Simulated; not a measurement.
**MgNH2Cl (SMILES [NH2][Mg][Cl]): PBE-QIDH/def2-SVPD**

Aim: the electronic atomisation energy of MgNH2Cl at PBE-QIDH/def2-SVPD, from 5 runs. 

The results are computed with an electronic-structure code.

78 further runs of the same task are left out: 78 set aside as unsound or not needed. Runs told in other sessions of the task aren't counted.

## Step 1: The molecule

The species is MgNH2Cl (5 atoms), meant as a singlet with charge 0. As SMILES, `[NH2][Mg][Cl]`. Geometry: relaxed at PBE0-D4/def2-TZVP.

Bond lengths: N1–Mg2 1.874 Å, Mg2–Cl3 2.184 Å, N1–H4 1.009 Å, N1–H5 1.009 Å. Angles: N1–Mg2–Cl3 180.0°, Mg2–N1–H4 126.3°, Mg2–N1–H5 126.3°, H4–N1–H5 107.3°.

## Step 2: A single-point energy at PBE-QIDH/def2-SVPD

molecule.yaml

```yaml
crystal:
  periodic: [false, false, false]
  atoms:
    - {symbol: N, position_ang: [-0.617700, 0.544600, -0.444600]}
    - {symbol: Mg, position_ang: [0.624500, -0.561800, 0.418000]}
    - {symbol: Cl, position_ang: [2.072300, -1.850800, 1.423300]}
    - {symbol: H, position_ang: [-0.787700, 1.519100, -0.248100]}
    - {symbol: H, position_ang: [-1.241500, 0.275300, -1.190000]}
basis:
  gaussian: {orbitals: def2-SVPD}
output: {orbitals: {seedname: orbitals}}
accuracy: high
correlation: {frozen_orbitals: {Cl: 5, H: 0, Mg: 1, "N": 1}}
hamiltonian: {xc: {name: PBE-QIDH}}
```

Run with:

```bash
$ dft run molecule.yaml --threads 1 --pin off --max-ram 2610MiB --events-out events.jsonl --progress --plain --runs-dir runs
```

The log of the run:

```text
Warning: RAYON_NUM_THREADS=1 ignored (pool sized by the plan → 1); use --threads N
Functional definition: PBE-QIDH
  name "PBE-QIDH"
  parameter a = 3^(-1/3)
  parameter c = 1/3
  exchange = (1 - a)*pbe_x + a*exact_x
  correlation = (1 - c)*pbe_c + c*(mp2_os + mp2_ss)
1539 factors; integrals over basis functions are off by at most 3.7e-9 eV
mean field evaluation 1: about -19463.3849 eV, gradient 4.3e1 eV
mean field evaluation 2: about -19463.4284 eV, gradient 4.3e1 eV
mean field evaluation 4: about -19467.5123 eV, gradient 2.8e0 eV
mean field evaluation 8: about -19467.5417 eV, gradient 2.9e-2 eV
mean field evaluation 16: about -19467.5417 eV, gradient 2.3e-6 eV
mean field -19467.54172943 eV, -715.4189629830 hartree, gradient 2.1e-8 eV, S^2 0.000000; 0 other end points of the search recorded, 0 dependent functions left out
7 core orbitals not correlated: weight in the atoms' cores, before any rotation towards them, 1.000 or more for the frozen orbitals, at most 0.000 for the correlated occupied ones
reference -19467.54173114 eV, -715.4189630458 hartree; 12, 12 occupied and 65, 65 virtual orbitals, 1539 factors
second order -11.43372333 eV of doubles, -0.00000000 eV of singles
Total energy: -19471.35297225 eV, -715.5590235732 hartree
```

It took 8.7 s on 1 thread of Arm Neoverse V1, shared host; peak memory 0.23 GiB.

## Step 3: The Cl atom

molecule.yaml

```yaml
crystal:
  periodic: [false, false, false]
  atoms:
    - {symbol: Cl, position_ang: [0.000000, 0.000000, 0.000000]}
basis:
  gaussian: {orbitals: def2-SVPD}
total_charge: 0
magnetization: {spin_polarized: true, initial_magnetization: 1}
hamiltonian: {xc: {name: PBE-QIDH}}
correlation: {frozen_orbitals: {Cl: 5}}
accuracy: high
```

Run with:

```bash
$ dft run molecule.yaml --threads 1 --pin off --max-ram 2610MiB --events-out events.jsonl --progress --plain --runs-dir runs
```

The log of the run:

```text
Warning: RAYON_NUM_THREADS=1 ignored (pool sized by the plan → 1); use --threads N
[... 6 set-up lines as earlier in the session ...]
222 factors; integrals over basis functions are off by at most 2.5e-9 eV
mean field evaluation 1: about -12509.0919 eV, gradient 3.6e0 eV
mean field evaluation 2: about -12509.0940 eV, gradient 3.6e0 eV
mean field evaluation 4: about -12509.1891 eV, gradient 2.0e-1 eV
mean field evaluation 8: about -12509.1895 eV, gradient 1.6e-3 eV
mean field evaluation 16: about -12509.1895 eV, gradient 2.6e-7 eV
mean field -12509.18947145 eV, -459.7042340428 hartree, gradient 2.6e-8 eV, S^2 0.754861; 0 other end points of the search recorded, 0 dependent functions left out
5 core orbitals not correlated: weight in the atoms' cores, before any rotation towards them, 1.000 or more for the frozen orbitals, at most 0.000 for the correlated occupied ones
reference -12509.18947226 eV, -459.7042340723 hartree; 4, 3 occupied and 18, 19 virtual orbitals, 222 factors
second order -3.67289505 eV of doubles, -0.00000000 eV of singles
Total energy: -12510.41377061 eV, -459.7492262067 hartree
```

Wall time 1.1 s (1 thread of Arm Neoverse V1, shared host).

## Step 4: The H atom at the same level

job.yaml

```yaml
crystal:
  periodic: [false, false, false]
  atoms:
    - {symbol: H, position_ang: [0.000000, 0.000000, 0.000000]}
basis:
  gaussian:
    orbitals: def2-SVPD
magnetization:
  spin_polarized: true
  initial_magnetization: 1
hamiltonian:
  xc: {name: PBE-QIDH}
correlation:
  frozen_orbitals: {H: 0}
accuracy: high
```

Run the same way, it converges to -0.50124 Eh (log not shown).

## Step 5: The Mg atom

in.yaml

```yaml
crystal:
  periodic: [false, false, false]
  atoms:
    - {symbol: Mg, position_ang: [0.000000, 0.000000, 0.000000]}
basis:
  gaussian:
    orbitals: def2-SVPD
hamiltonian:
  xc: {name: PBE-QIDH}
correlation:
  frozen_orbitals: {Mg: 1}
accuracy: high
```

Run the same way, it converges to -199.79608 Eh (log not shown).

## Step 6: The N atom at the same level

run.yaml

```yaml
basis:
  gaussian: {orbitals: def2-SVPD}
crystal:
  periodic: [false, false, false]
  atoms:
    - symbol: "N"
      position_ang: [0.000000, 0.000000, 0.000000]
magnetization: {spin_polarized: true, initial_magnetization: 3}
hamiltonian: {xc: {name: PBE-QIDH}}
correlation: {frozen_orbitals: {"N": 1}}
accuracy: high
```

Run the same way, it converges to -54.46939 Eh (log not shown).

## Step 7: Results

At PBE-QIDH/def2-SVPD, 7 core orbitals frozen:

| quantity | value |
| --- | --- |
| molecule: total energy | -715.55902 Eh |
| molecule: HOMO energy (SCF part's orbitals) | -8.92 eV |
| molecule: LUMO energy (SCF part's orbitals) | -0.07 eV |
| molecule: HOMO–LUMO gap (SCF part's orbitals) | 8.85 eV |
| Cl atom: total energy | -459.74923 Eh |
| Cl atom: ⟨S²⟩ | 0.755 |
| H atom: total energy | -0.50124 Eh |
| H atom: ⟨S²⟩ | 0.750 |
| Mg atom: total energy | -199.79608 Eh |
| N atom: total energy | -54.46939 Eh |
| N atom: ⟨S²⟩ | 3.756 |
| electronic atomisation energy | 14.744 eV |

What this shows: Taking the molecule apart into free atoms costs 14.74 eV (340 kcal/mol), before zero-point energy and without spin-orbit coupling.
